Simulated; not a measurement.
**TiCl4 + H2O2: a complex and its separated parts**

The complex below is one end of an elementary step. How strongly is it bound against its free parts?

Method: PBE0-D4/def2-TZVP structures, single points in def2-TZVPP, no counterpoise correction; program: unnamed code, Gaussian basis.

Levels: SPW92, PBE-D4, BLYP-D4, r2SCAN-D4, B97M-V, PBE0-D4, B3LYP-D4, r2SCAN0-D4, BHLYP-D4, CAM-B3LYP-D4, wB97X-V, wB97M-V, B2PLYP, PBE-QIDH, RPA on PBE, Hartree-Fock, MP2, CCSD, CCSD(T).

Cores are frozen in the correlated methods. B3LYP uses VWN-RPA correlation. B2PLYP carries no dispersion term here.

94 further runs of the same task are left out: 94 set aside as unsound or not needed.

**1. The system as given**

The complex: 9 atoms, charge 0, spin multiplicity 1.

Atoms are counted from 1 here; the program's logs count them from 0.

Bond lengths: Ti1–Cl2 2.269 Å, Ti1–Cl3 2.165 Å, Ti1–Cl4 2.270 Å, Ti1–Cl5 2.166 Å, Ti1–O7 2.359 Å, Ti1–O8 2.362 Å, H6–O7 0.976 Å, O7–O8 1.438 Å, O8–H9 0.977 Å. Angles: Cl2–Ti1–Cl3 98.2°, Cl2–Ti1–Cl4 153.3°, Cl2–Ti1–Cl5 97.5°, Cl2–Ti1–O7 76.4°, Cl2–Ti1–O8 78.2°, Cl3–Ti1–Cl4 97.7°, Cl3–Ti1–Cl5 107.4°, Cl3–Ti1–O7 107.7°, Cl3–Ti1–O8 143.1°, Cl4–Ti1–Cl5 98.0°, Cl4–Ti1–O7 78.4°, Cl4–Ti1–O8 76.2°, Cl5–Ti1–O7 144.8°, Cl5–Ti1–O8 109.4°, O7–Ti1–O8 35.5°, Ti1–O7–H6 100.8°, Ti1–O7–O8 72.4°, H6–O7–O8 99.3° and more.

Geometry (Å):

```
Ti   -0.1039    0.1349   -0.8452
Cl    2.1267   -0.2295   -0.6436
Cl   -0.5361   -1.3954   -2.3149
Cl   -2.2048    0.3621   -0.0166
Cl    0.0133    2.0268   -1.8929
H     1.0425   -1.1716    1.2432
O     0.0988   -0.9213    1.2545
O     0.2371    0.4941    1.4646
H    -0.6735    0.7001    1.7508
```

Its parts: TiCl4 holds atoms 1, 2, 3, 4, 5; H2O2 holds atoms 6, 7, 8, 9. Each part counts its atoms afresh in its own runs.

**2. Relaxing TiCl4 alone**

relax-a/in.yaml reads:

```yaml
crystal:
  periodic: [false, false, false]
  atoms:
    - {symbol: Ti, position_ang: [-0.103913, 0.134935, -0.845223]}
    - {symbol: Cl, position_ang: [2.126686, -0.229524, -0.643565]}
    - {symbol: Cl, position_ang: [-0.536082, -1.395383, -2.314935]}
    - {symbol: Cl, position_ang: [-2.204773, 0.362065, -0.016554]}
    - {symbol: Cl, position_ang: [0.013288, 2.026783, -1.892909]}
basis:
  gaussian: {orbitals: def2-TZVP}
hamiltonian: {xc: pbe0, dispersion: d4}
relax: {f_tol: 0.005, max_steps: 200}
```

Command:

```console
dft run in.yaml --threads 4 --pin off --events-out ev --progress --plain --max-ram 46080MiB --backend cuda --devices 0, --max-vram 37GiB
```

After this run come: Relaxing H2O2 alone; SPW92/def2-TZVPP; PBE-D4/def2-TZVPP; BLYP-D4/def2-TZVPP; r2SCAN-D4/def2-TZVPP; B97M-V/def2-TZVPP; PBE0-D4/def2-TZVPP; B3LYP-D4/def2-TZVPP; r2SCAN0-D4/def2-TZVPP; BHLYP-D4/def2-TZVPP; CAM-B3LYP-D4/def2-TZVPP; wB97X-V/def2-TZVPP; wB97M-V/def2-TZVPP; B2PLYP/def2-TZVPP; PBE-QIDH/def2-TZVPP; RPA on PBE/def2-TZVPP; CCSD(T)/def2-TZVPP; Vibrations of TiCl4; Vibrations of H2O2.

What does the calculation give? Wanted: complex less parts, CCSD(T)/def2-TZVPP; with zero-point energy; largest T1 diagnostic.

The runs gave:

| quantity | value |
| --- | --- |
| complex less parts, CCSD(T)/def2-TZVPP | -0.109 eV |
| with zero-point energy | -0.056 eV |
| largest T1 diagnostic | 0.025 |

In words: At CCSD(T) the complex lies 0.109 eV below its parts. Among the functionals wB97X-V lands nearest to CCSD(T) (+0.015 eV) and SPW92 farthest (-0.479 eV). By rung, the mean size of the error is: LDA 0.479, GGA 0.062, meta-GGA 0.100, hybrid 0.078, range-separated hybrid 0.043, double hybrid 0.082 eV. PBE-D4 gives a relative energy 0.044 eV too low, an error of 40 % of the reference. The complex's frequency run has imaginary modes: the structure is no minimum, so both the energy and the zero-point correction are in doubt. No counterpoise was applied, and triple zeta lacks some correlation, so the CCSD(T) reference has a basis error of its own, and close matches with it are partly luck.

Time and hardware: 160 of the runs behind this (inputs of 2 to 9 atoms) took 0.15 s to 1.9 min of wall time each (median 2.6 s), on 4 threads of AMD EPYC 7R13, plus one NVIDIA H100 GPU for 67 of the runs. Among them: BLYP-D4/def2-TZVPP (7 runs), 0.15 to 3 s each on 4 threads, plus one NVIDIA H100 GPU for 3 of the runs; PBE-D4/def2-TZVPP (7 runs), 0.15 to 2.7 s each on 4 threads, plus one NVIDIA H100 GPU for 3 of the runs; r2SCAN-D4/def2-TZVPP (7 runs), 0.5 to 5.5 s each on 4 threads, plus one NVIDIA H100 GPU for 3 of the runs; CAM-B3LYP-D4/def2-TZVPP (7 runs), 0.2 to 5.5 s each on 4 threads, plus one NVIDIA H100 GPU for 3 of the runs; CCSD(T)/def2-TZVPP (7 runs), 0.41 to 15 s each on 4 threads, plus one NVIDIA H100 GPU for 5 of the runs; PBE0-D4/def2-TZVP vibrational analysis (7 runs), 1.2 to 86 s each on 4 threads, plus one NVIDIA H100 GPU for 5 of the runs. Each time covers all that its run computed. The hosts and some GPUs were shared, and the program was a development build.
